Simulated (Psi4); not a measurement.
# PBE/def2-TZVP run of SiH3Br (SMILES [SiH3]Br)

Aim: the energy change on altering one bond length of SiH3Br at PBE/def2-TZVP, from 2 runs. 

The results are computed with Psi4 1.11.

10 further runs of the same task are left out: 6 that didn't finish, 4 set aside as unsound or not needed.

## Step 1: The structure to begin with

SiH3Br has 5 atoms, charge 0, and is taken as a singlet. SMILES: `[SiH3]Br`. The coordinates come from a PBE0-D4/def2-TZVP relaxation.

Bond lengths: Si1–Br2 2.219 Å, Si1–H3 1.481 Å, Si1–H4 1.481 Å, Si1–H5 1.481 Å. Angles: Br2–Si1–H3 108.4°, Br2–Si1–H4 108.4°, Br2–Si1–H5 108.4°, H3–Si1–H4 110.5°, H3–Si1–H5 110.5°, H4–Si1–H5 110.5°.

## Step 2: The energy at PBE/def2-TZVP

The input, brh3si.in:

```
memory 2.2 GB

molecule {
  0 1
  Si
  Br 1 R2
  H 1 R3 2 A3
  H 1 R4 3 A4 2 D4
  H 1 R5 4 A5 3 D5

  R2 = 2.219274
  R3 = 1.480573
  A3 = 108.39399
  R4 = 1.480568
  A4 = 110.52685
  D4 = 118.65793
  R5 = 1.480568
  A5 = 110.52754
  D5 = -122.68346
  symmetry c1
}

set basis def2-TZVP
set puream true
set e_convergence 1e-09
set d_convergence 1e-08
set scf_type pk
set dft_radial_points 99
set dft_spherical_points 590

e, wfn = energy("pbe", return_wfn=True)
```

Run with:

```console
$ psi4 -i brh3si.in -o brh3si.out -n 1
```

brh3si.out:

```text
[...]
  Running in c1 symmetry.
[...]
  Nuclear repulsion =  150.830256526786201
[...]
  Multiplicity = 1
[...]
  Nalpha       = 26
  Nbeta        = 26
[...]
    Number of basis functions: 103
[...]
   @RKS iter   1: -2864.54642222350913   -1.20597e+00   1.57910e-02 ADIIS/DIIS
[...]
   @RKS iter  10: -2864.94837446939846   -1.22782e-11   9.36772e-09 DIIS
[...]
    Orbital Energies [Eh]
    ---------------------
    Doubly Occupied:
       1A   -481.010302     2A    -65.436956     3A    -61.815774
       4A    -55.729087     5A    -55.726475     6A    -55.726475
       7A     -8.411285     8A     -6.286155     9A     -6.278289
      10A     -6.278289    11A     -5.083074    12A     -3.495581
      13A     -3.491505    14A     -3.491505    15A     -2.488629
      16A     -2.486431    17A     -2.486431    18A     -2.480568
      19A     -2.480568    20A     -0.715438    21A     -0.498187
      22A     -0.338810    23A     -0.338808    24A     -0.337861
      25A     -0.264884    26A     -0.264884
[...]
  @RKS Final Energy: -2864.94837446939846
   => Energetics <=
    Nuclear Repulsion Energy =            150.8302565267862008
    One-Electron Energy =               -4285.7085504260012385
    Two-Electron Energy =                1382.7174428103774062
    DFT Exchange-Correlation Energy =    -112.7875233805603585
    Empirical Dispersion Energy =           0.0000000000000000
    VV10 Nonlocal Energy =                  0.0000000000000000
    Total Energy =                      -2864.9483744693984590
[...]
 Multipole Moments:
 ------------------------------------------------------------------------------------
     Multipole            Electronic (a.u.)      Nuclear  (a.u.)        Total (a.u.)
 ------------------------------------------------------------------------------------
 L = 1.  Multiply by 2.5417464519 to convert [e a0] to [Debye]
 Dipole X            :          0.0000015           -0.0000014            0.0000001
 Dipole Y            :         -0.0000107            0.0000071           -0.0000036
 Dipole Z            :         10.7077651          -11.1759563           -0.4681912
 Magnitude           :                                                    0.4681912
[...]
```

Run time: 15 s. Hardware: 1 thread of Intel Xeon Platinum 8259CL at 2.50GHz (Skylake/Cascade Lake), shared host; peak memory 1.1 GiB.

## Step 3: The distorted shape, same level

The input, run.py:

```python
import psi4

psi4.set_memory('2200 MB')
psi4.set_num_threads(1)
psi4.set_output_file('output.dat', False)

geom = psi4.geometry("""
0 1
Si    -0.003994     0.292314     0.304465
Br     1.996446    -0.468916     0.890935
H     -0.921124     0.131044     1.455535
H     -0.625550    -0.731350    -1.202270
H      0.127916     1.721774    -0.057925
symmetry c1
""")

psi4.set_options({
    'basis': 'def2-TZVP',
    'puream': True,
    'e_convergence': 1e-09,
    'd_convergence': 1e-08,
    'scf_type': 'pk',
    'dft_radial_points': 99,
    'dft_spherical_points': 590,
})

result, w = psi4.energy('pbe', return_wfn=True)
psi4.oeprop(w, 'DIPOLE', 'MULLIKEN_CHARGES', 'WIBERG_LOWDIN_INDICES')
print(f'pbe energy: {result:.10f} Eh')
```

Run with:

```console
$ python run.py
```

output.dat:

```text
[...]
  Running in c1 symmetry.
[...]
  Nuclear repulsion =  149.011603674452971
[...]
  Multiplicity = 1
[...]
  Nalpha       = 26
  Nbeta        = 26
[...]
    Number of basis functions: 103
[...]
   @RKS iter   1: -2864.51470162651913   -1.24917e+00   1.57935e-02 DIIS/ADIIS
[...]
   @RKS iter  11: -2864.91521967008885   -4.63842e-11   8.47852e-09 DIIS
[...]
    Orbital Energies [Eh]
    ---------------------
    Doubly Occupied:
       1A   -481.016436     2A    -65.461128     3A    -61.821827
       4A    -55.735177     5A    -55.732568     6A    -55.732486
       7A     -8.417285     8A     -6.292225     9A     -6.284376
      10A     -6.284132    11A     -5.102389    12A     -3.514816
      13A     -3.512143    14A     -3.510493    15A     -2.494672
      16A     -2.492531    17A     -2.492359    18A     -2.486509
      19A     -2.486508    20A     -0.720551    21A     -0.491295
      22A     -0.344894    23A     -0.343547    24A     -0.309171
      25A     -0.269850    26A     -0.260447
[...]
  @RKS Final Energy: -2864.91521967008885
   => Energetics <=
    Nuclear Repulsion Energy =            149.0116036744529708
    One-Electron Energy =               -4281.7275751220286111
    Two-Electron Energy =                1380.5047217507672030
    DFT Exchange-Correlation Energy =    -112.7039699732804365
    Empirical Dispersion Energy =           0.0000000000000000
    VV10 Nonlocal Energy =                  0.0000000000000000
    Total Energy =                      -2864.9152196700888453
[...]
 Multipole Moments:
 ------------------------------------------------------------------------------------
     Multipole            Electronic (a.u.)      Nuclear  (a.u.)        Total (a.u.)
 ------------------------------------------------------------------------------------
 L = 1.  Multiply by 2.5417464519 to convert [e a0] to [Debye]
 Dipole X            :          9.9199374          -10.2157535           -0.2958161
 Dipole Y            :         -3.3390637            3.5998904            0.2608267
 Dipole Z            :          3.3662470           -3.2971475            0.0690995
 Magnitude           :                                                    0.4003904
[...]
  Mulliken Charges: (a.u.)
   Center  Symbol    Alpha    Beta     Spin     Total
       1    SI     6.90314  6.90314  0.00000  0.19371
       2    BR    17.59123 17.59123  0.00000 -0.18246
       3     H     0.49534  0.49534  0.00000  0.00933
       4     H     0.51495  0.51495  0.00000 -0.02991
       5     H     0.49534  0.49534  0.00000  0.00933
   Total alpha = 26.00000, Total beta = 26.00000, Total charge = -0.00000
  Wiberg Bond Indices using Orthogonal Lowdin Orbitals:
[...]
```

Standard output:

```text
pbe energy: -2864.9152196701 Eh
```

Wall time 16 s (1 thread of Intel Xeon Platinum 8259CL at 2.50GHz (Skylake/Cascade Lake), shared host); peak memory 1.1 GiB.

## Step 4: Summary of results

Level: PBE/def2-TZVP.

| quantity | value |
| --- | --- |
| first shape: total energy | -2864.94837 Eh |
| first shape: dipole moment | 1.19 D |
| first shape: HOMO energy | -7.21 eV |
| first shape: LUMO energy | -1.24 eV |
| first shape: HOMO–LUMO gap | 5.97 eV |
| distorted shape: total energy | -2864.91522 Eh |
| distorted shape: dipole moment | 1.02 D |
| distorted shape: HOMO energy | -7.09 eV |
| distorted shape: LUMO energy | -1.63 eV |
| distorted shape: HOMO–LUMO gap | 5.46 eV |
| energy change with the Si1–H4 bond stretched from 1.481 to 1.925 Å | 0.902 eV |

In words: With the Si1–H4 bond stretched from 1.481 to 1.925 Å the energy rises by 0.90 eV (20.8 kcal/mol). The first shape isn't relaxed at this level, so the change isn't measured from a minimum.
